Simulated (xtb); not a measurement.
# triplet B2SiH6SO, step by step

Wanted: a geometry optimisation (triplet B2SiH6SO, GFN1-xTB), then vibrational wavenumbers (triplet B2SiH6SO, GFN1-xTB) of B2H6OSSi. 

Program for the calculation: xtb 6.7.1.

5 further runs of the same task are left out: 5 set aside as unsound or not needed.

## Step 1: The structure to begin with

B2SiH6SO: 11 atoms, total charge 0, spin state triplet. SMILES of the parent species: `BB(O)S[SiH3]`. Geometry: a rough force-field guess. This is one conformer, not always the lowest. That shape belongs to the parent species and isn't relaxed for this state. The run starts from this shape.

Bond lengths: B1–B2 1.603 Å, B2–O3 1.450 Å, B2–S4 1.870 Å, S4–Si5 2.092 Å, B1–H6 1.187 Å, B1–H7 1.229 Å, O3–H8 1.054 Å, Si5–H9 1.475 Å, Si5–H10 1.462 Å, Si5–H11 1.507 Å. Some angles: B1–B2–O3 120.1°, B1–B2–S4 121.3°, O3–B2–S4 118.6°, B2–S4–Si5 94.8°, B2–B1–H6 124.1°, B2–B1–H7 120.3°, B2–O3–H8 105.6°, S4–Si5–H9 111.9°, S4–Si5–H10 109.8°, S4–Si5–H11 110.9°.

## Step 2: A structure relaxation at GFN1-xTB (run 1)

The input, start.xyz:

```xyz
11
start
B     -1.510800     1.247400    -0.336700
B     -0.422000     0.280400    -1.005700
O      0.558900     0.818700    -1.928700
S     -0.385600    -1.550300    -0.627300
Si     0.859000    -1.357900     1.043600
H     -2.381800     0.875300     0.379000
H     -1.514900     2.448400    -0.595200
H      1.392300     1.077800    -1.337400
H      1.080000    -2.651200     1.718300
H      2.148600    -0.799800     0.639100
H      0.241700    -0.445700     2.071500
```

Started as:

```console
xtb start.xyz --uhf 2 --opt tight --gfn 1 --json > out.txt 2> xtb.err
```

The log of the run:

```text
* xtb version 6.7.1
   ID    Z sym.   atoms
    1    5 B      1, 2
    2    8 O      3
    3   16 S      4
    4   14 Si     5
    5    1 H      6-11

           -------------------------------------------------
          |                Calculation Setup                |
           -------------------------------------------------

          program call               : xtb start.xyz --uhf 2 --opt tight --gfn 1 --json
          coordinate file            : start.xyz
          omp threads                :                     1

           -------------------------------------------------
          |                 G F N 1 - x T B                 |
           -------------------------------------------------

      * Hamiltonian:
        H0-scaling (s, p, d)           1.850000    2.250000    2.000000
        zeta-weighting                 0.000000
      * Dispersion:
        s8                             2.400000
        a1                             0.630000
        a2                             5.000000
        s9                             0.000000
      * Repulsion:
        kExp                           1.500000
        rExp                           1.000000
      * Coulomb:
        alpha                          2.000000
        third order                    atomic
        anisotropic                    false
      * Halogen bond correction:
        rad-scale                      1.300000
        damping                        0.440000

          ...................................................
          :                      SETUP                      :
          :.................................................:
          :  # basis functions                  44          :
          :  # atomic orbitals                  42          :
          :  # shells                           24          :
          :  # electrons                        28          :
          :  # halogen bonds                     0          :
          :  max. iterations                   250          :
          :  Hamiltonian                  GFN1-xTB          :
          :  restarted?                      false          :
          :  GBSA solvation                  false          :
          :  PC potential                    false          :
          :  electronic temp.          300.0000000     K    :
          :  accuracy                    1.0000000          :
          :  -> integral cutoff          0.2500000E+02      :
          :  -> integral neglect         0.1000000E-07      :
          :  -> SCF convergence          0.1000000E-05 Eh   :
          :  -> wf. convergence          0.2000000E-04 e    :
          :  Broyden damping             0.4000000          :
          :  net charge                          0          :
          :  unpaired electrons                  2          :
          ...................................................

 iter      E             dE          RMSdq      gap      omega  full diag
   1    -16.2674400 -0.162674E+02  0.745E+00    2.82       0.0  T
   2    -16.3517050 -0.842650E-01  0.413E+00    3.27       1.0  T
   3    -16.3033842  0.483208E-01  0.234E+00    3.46       1.0  T
[... 9 lines of this table left out ...]
  13    -16.3601353 -0.925127E-11  0.214E-05    3.37    1408.6  T

   *** convergence criteria satisfied after 13 iterations ***

         #    Occupation            Energy/Eh            Energy/eV
      -------------------------------------------------------------
         1        2.0000           -0.8831051             -24.0305
       ...           ...                  ...                  ...
         9        2.0000           -0.4814651             -13.1013
        10        2.0000           -0.4773767             -12.9901
        11        2.0000           -0.4695063             -12.7759
[... 8 lines of this table left out ...]
        20                         -0.1417306              -3.8567
       ...                                ...                  ...
        42                          1.4014184              38.1345
      -------------------------------------------------------------
                  HL-Gap            0.1237657 Eh            3.3678 eV
             Fermi-level           -0.3536832 Eh           -9.6242 eV

 transition dipole moment (au) for excitation:          14          15
     X       Y       Z
  -0.0688  -0.0533  -0.0693  total (au/Debye):    0.111   0.283
 dE (eV)             :    2.344
 oscillator strength :  0.10060E-02

 SCC (total)                   0 d,  0 h,  0 min,  0.015 sec
 SCC setup                      ...        0 min,  0.000 sec (  0.517%)
 Dispersion                     ...        0 min,  0.000 sec (  0.260%)
 classical contributions        ...        0 min,  0.000 sec (  0.116%)
 integral evaluation            ...        0 min,  0.003 sec ( 21.485%)
 iterations                     ...        0 min,  0.003 sec ( 21.007%)
 molecular gradient             ...        0 min,  0.005 sec ( 33.378%)
 printout                       ...        0 min,  0.003 sec ( 23.180%)

[... 3 lines left out ...]
         :: total energy             -16.257748291397 Eh    ::
[... 66 lines left out ...]
 * total energy  :   -16.2577483 Eh     change       -0.4575895E-11 Eh
[... 50 lines left out ...]
 * total energy  :   -16.2745505 Eh     change       -0.9266025E-03 Eh
[... 56 lines left out ...]
 * total energy  :   -16.2755182 Eh     change       -0.2582053E-03 Eh
[... 52 lines left out ...]
 * total energy  :   -16.2767583 Eh     change       -0.4821603E-03 Eh
[... 50 lines left out ...]
 * total energy  :   -16.2779093 Eh     change       -0.4270571E-03 Eh
[... 50 lines left out ...]
 * total energy  :   -16.2784877 Eh     change       -0.1445750E-03 Eh
[... 54 lines left out ...]
 * total energy  :   -16.2789508 Eh     change        0.7332872E-04 Eh
[... 65 lines left out ...]
 * total energy  :   -16.2800187 Eh     change       -0.2023075E-03 Eh
[... 55 lines left out ...]
 * total energy  :   -16.2803179 Eh     change       -0.6062844E-04 Eh
[... 55 lines left out ...]
 * total energy  :   -16.2804377 Eh     change       -0.3458875E-04 Eh
[... 54 lines left out ...]
 * total energy  :   -16.2805086 Eh     change       -0.1422487E-04 Eh
[... 55 lines left out ...]
 * total energy  :   -16.2806533 Eh     change       -0.4609730E-04 Eh
[... 55 lines left out ...]
 * total energy  :   -16.2807777 Eh     change       -0.4303979E-04 Eh
[... 56 lines left out ...]
 * total energy  :   -16.2808651 Eh     change       -0.1386203E-04 Eh
[... 66 lines left out ...]
 * total energy  :   -16.2810185 Eh     change       -0.7097016E-04 Eh
[... 54 lines left out ...]
 * total energy  :   -16.2811417 Eh     change       -0.2110230E-04 Eh
[... 53 lines left out ...]
 * total energy  :   -16.2812037 Eh     change       -0.1538600E-04 Eh
[... 51 lines left out ...]
 * total energy  :   -16.2813052 Eh     change       -0.4638746E-04 Eh
[... 51 lines left out ...]
 * total energy  :   -16.2813582 Eh     change       -0.1921984E-02 Eh
[... 55 lines left out ...]
 * total energy  :   -16.2816224 Eh     change       -0.2346013E-04 Eh
[... 52 lines left out ...]
 * total energy  :   -16.2818428 Eh     change       -0.8533192E-04 Eh
[... 56 lines left out ...]
 * total energy  :   -16.2821382 Eh     change       -0.1187788E-03 Eh
[... 65 lines left out ...]
 * total energy  :   -16.2824855 Eh     change       -0.1251965E-03 Eh
[... 54 lines left out ...]
 * total energy  :   -16.2826450 Eh     change       -0.2300950E-04 Eh
[... 54 lines left out ...]
 * total energy  :   -16.2827039 Eh     change       -0.1524144E-04 Eh
[... 52 lines left out ...]
 * total energy  :   -16.2827515 Eh     change       -0.1686916E-04 Eh
[... 52 lines left out ...]
 * total energy  :   -16.2827886 Eh     change       -0.1079525E-04 Eh
[... 50 lines left out ...]
 * total energy  :   -16.2828135 Eh     change       -0.7494355E-05 Eh
[... 50 lines left out ...]
 * total energy  :   -16.2828351 Eh     change       -0.7569156E-05 Eh
[... 50 lines left out ...]
 * total energy  :   -16.2828674 Eh     change       -0.1342219E-04 Eh
[... 53 lines left out ...]
 * total energy  :   -16.2828858 Eh     change       -0.3049242E-05 Eh
[... 49 lines left out ...]
   *** GEOMETRY OPTIMIZATION CONVERGED AFTER 93 ITERATIONS ***
[... 55 lines left out ...]
          |                Final Singlepoint                |
[... 31 lines left out ...]
   *** convergence criteria satisfied after 3 iterations ***
[... 16 lines left out ...]
 transition dipole moment (au) for excitation:          14          15
     X       Y       Z
   0.0531   0.1072   0.1209  total (au/Debye):    0.170   0.432
 dE (eV)             :    2.586
 oscillator strength :  0.25909E-02

 SCC (total)                   0 d,  0 h,  0 min,  0.015 sec
 SCC setup                      ...        0 min,  0.000 sec (  0.500%)
 Dispersion                     ...        0 min,  0.000 sec (  0.304%)
 classical contributions        ...        0 min,  0.000 sec (  0.109%)
 integral evaluation            ...        0 min,  0.003 sec ( 22.250%)
 iterations                     ...        0 min,  0.001 sec (  8.024%)
 molecular gradient             ...        0 min,  0.006 sec ( 40.461%)
 printout                       ...        0 min,  0.004 sec ( 28.239%)

         :::::::::::::::::::::::::::::::::::::::::::::::::::::
         ::                     SUMMARY                     ::
         :::::::::::::::::::::::::::::::::::::::::::::::::::::
         :: total energy             -16.282889247407 Eh    ::
         :: gradient norm              0.000263681551 Eh/a0 ::
         :: HOMO-LUMO gap              3.063826883734 eV    ::
         ::.................................................::
         :: SCC energy               -16.417476222564 Eh    ::
         :: -> electrostatic           0.043774002537 Eh    ::
         :: repulsion energy           0.138754729144 Eh    ::
         :: dispersion energy         -0.004167753987 Eh    ::
         :: halogen bond corr.         0.000000000000 Eh    ::
         :: add. restraining           0.000000000000 Eh    ::
         :: total charge               0.000000000003 e     ::
         :::::::::::::::::::::::::::::::::::::::::::::::::::::

           -------------------------------------------------
          |                Property Printout                |
           -------------------------------------------------

    * Orbital Energies and Occupations

         #    Occupation            Energy/Eh            Energy/eV
      -------------------------------------------------------------
         1        2.0000           -0.8762408             -23.8437
       ...           ...                  ...                  ...
         3        2.0000           -0.6464471             -17.5907
         4        2.0000           -0.6214524             -16.9106
         5        2.0000           -0.5789226             -15.7533
[... 20 lines of this table left out ...]
        26                         -0.0512352              -1.3942
       ...                                ...                  ...
        42                          1.5143500              41.2076
      -------------------------------------------------------------
                  HL-Gap            0.1125936 Eh            3.0638 eV
             Fermi-level           -0.3423186 Eh           -9.3150 eV

  Mulliken/CM5 charges         n(s)   n(p)   n(d)
     1B    -0.03156 -0.24040   1.017  2.014  0.000
     2B     0.37946  0.27524   0.916  1.705  0.000
     3O    -0.55862 -0.69851   1.671  4.887  0.000
[... 7 lines of this table left out ...]
    11H    -0.06698  0.02135   1.067  0.000  0.000

Wiberg/Mayer (AO) data.
largest (>0.10) Wiberg bond orders for each atom

 ---------------------------------------------------------------------------
     #   Z sym  total        # sym  WBO       # sym  WBO       # sym  WBO
 ---------------------------------------------------------------------------
     1   5 B    3.184 --     2 B    1.122     6 H    0.920     7 H    0.835
                             4 S    0.157
     2   5 B    3.265 --     3 O    1.135     1 B    1.122     4 S    0.844
     3   8 O    2.091 --     2 B    1.135     8 H    0.849
     4  16 S    2.448 --     5 Si   1.307     2 B    0.844     1 B    0.157
     5  14 Si   4.348 --     4 S    1.307    11 H    0.933    10 H    0.933
                             9 H    0.930
     6   1 H    0.995 --     1 B    0.920
     7   1 H    0.983 --     1 B    0.835
     8   1 H    0.883 --     3 O    0.849
     9   1 H    0.987 --     5 Si   0.930
    10   1 H    0.991 --     5 Si   0.933
    11   1 H    0.991 --     5 Si   0.933
 ---------------------------------------------------------------------------

Topologies differ in total number of bonds
Writing topology from bond orders to xtbtopo.mol

 dipole moment from electron density (au)
     X       Y       Z
   0.8110  -0.0763  -0.2884  total (Debye):    2.196

           -------------------------------------------------
          |                Geometry Summary                 |
           -------------------------------------------------

      molecular mass/u    :      103.8193916
   center of mass at/Å    :        0.4789720      -0.0290069      -0.1862285
  moments of inertia/u·Å² :        0.7878326E+02   0.2802387E+03   0.3533504E+03
rotational constants/cm⁻¹ :        0.2139748E+00   0.6015456E-01   0.4770798E-01

 * 10 selected distances

     #   Z          #   Z                                           value/Å
     1   5 B        2   5 B                                       1.5897068
     2   5 B        3   8 O                                       1.3662803
     2   5 B        4  16 S                                       1.8596025
     4  16 S        5  14 Si                                      2.0801328 (max)
     1   5 B        6   1 H                                       1.1849569
     1   5 B        7   1 H                                       1.1949515
     3   8 O        8   1 H                                       0.9577331 (min)
     5  14 Si       9   1 H                                       1.4524652
     5  14 Si      10   1 H                                       1.4503470
     5  14 Si      11   1 H                                       1.4502833

 * 7 distinct bonds (by element types)

   Z      Z             #   av. dist./Å        max./Å        min./Å
   1 H    5 B           2     1.1899542     1.1949515     1.1849569
   5 B    5 B           1     1.5897068     1.5897068     1.5897068
   1 H    8 O           1     0.9577331     0.9577331     0.9577331
   5 B    8 O           1     1.3662803     1.3662803     1.3662803
   1 H   14 Si          3     1.4510318     1.4524652     1.4502833
   5 B   16 S           1     1.8596025     1.8596025     1.8596025
  14 Si  16 S           1     2.0801328     2.0801328     2.0801328

optimized geometry written to: xtbopt.xyz

           -------------------------------------------------
          | TOTAL ENERGY              -16.282889247407 Eh   |
          | GRADIENT NORM               0.000263681551 Eh/α |
          | HOMO-LUMO GAP               3.063826883734 eV   |
           -------------------------------------------------

------------------------------------------------------------------------
------------------------------------------------------------------------
 total:
 * wall-time:     0 d,  0 h,  0 min,  1.041 sec
 *  cpu-time:     0 d,  0 h,  0 min,  1.037 sec
 * ratio c/w:     0.996 speedup
 SCF:
 * wall-time:     0 d,  0 h,  0 min,  0.015 sec
 *  cpu-time:     0 d,  0 h,  0 min,  0.012 sec
 * ratio c/w:     0.835 speedup
 ANC optimizer:
 * wall-time:     0 d,  0 h,  0 min,  1.019 sec
 *  cpu-time:     0 d,  0 h,  0 min,  1.017 sec
 * ratio c/w:     0.998 speedup
```

Standard error:

```text
normal termination of xtb
```

It also wrote xtbopt.xyz:

```text
11
 energy: -16.282889247407 gnorm: 0.000263681551 xtb: 6.7.1
B           -1.34353909665953        0.86308771198891       -0.17724150324059
B            0.05457231229689        1.01150203197494       -0.91914784779733
O            0.40613836544854        1.92306731815113       -1.87422454791586
S            1.28976035065955       -0.25541624319782       -0.34700329068783
Si           0.59650926714973       -1.55952267263512        1.11780414868773
H           -1.61786951516452        0.05813563798394        0.64793577442889
H           -2.09969607974801        1.69794158870830       -0.57618325018633
H            1.29057958472825        1.89842592185294       -2.24084299695859
H            1.75605783524039       -2.39919006576942        1.36287679169312
H            0.23208766386930       -0.89679415770982        2.35533953067557
H           -0.49920068781594       -2.39813707134907        0.67118719130207
```

Wall time 1.1 s (1 thread of Intel Xeon 6975P-C (Granite Rapids), shared host).

Step by step:

| step | energy from the first frame kept (eV) |
| --- | --- |
| 0 | 0.0000 |
| 4 | -0.4683 |
| 8 | -0.5042 |
| 12 | -0.5486 |
| 16 | -0.5702 |
| 20 | -0.6005 |
| 24 | -0.6141 |
| 28 | -0.6181 |
| 32 | -0.6220 |
| 36 | -0.6267 |
| 40 | -0.6303 |
| 44 | -0.6360 |
| 48 | -0.6383 |
| 52 | -0.6423 |
| 56 | -0.6490 |
| 60 | -0.6556 |
| 64 | -0.6669 |
| 68 | -0.6768 |
| 72 | -0.6791 |
| 76 | -0.6808 |
| 80 | -0.6819 |
| 84 | -0.6826 |
| 88 | -0.6837 |
| 92 | -0.6841 |

After the run. Bond lengths: B1–B2 1.590 Å, B2–O3 1.366 Å, B2–S4 1.860 Å, S4–Si5 2.080 Å, B1–H6 1.185 Å, B1–H7 1.195 Å, O3–H8 0.958 Å, Si5–H9 1.452 Å, Si5–H10 1.450 Å, Si5–H11 1.450 Å. Some angles: B1–B2–O3 127.9°, B1–B2–S4 112.1°, O3–B2–S4 119.9°, B2–S4–Si5 115.0°, B2–B1–H6 126.3°, B2–B1–H7 109.6°, B2–O3–H8 119.2°, S4–Si5–H9 102.4°, S4–Si5–H10 113.5°, S4–Si5–H11 113.4°.

(Part 1 of 2 ends here.)
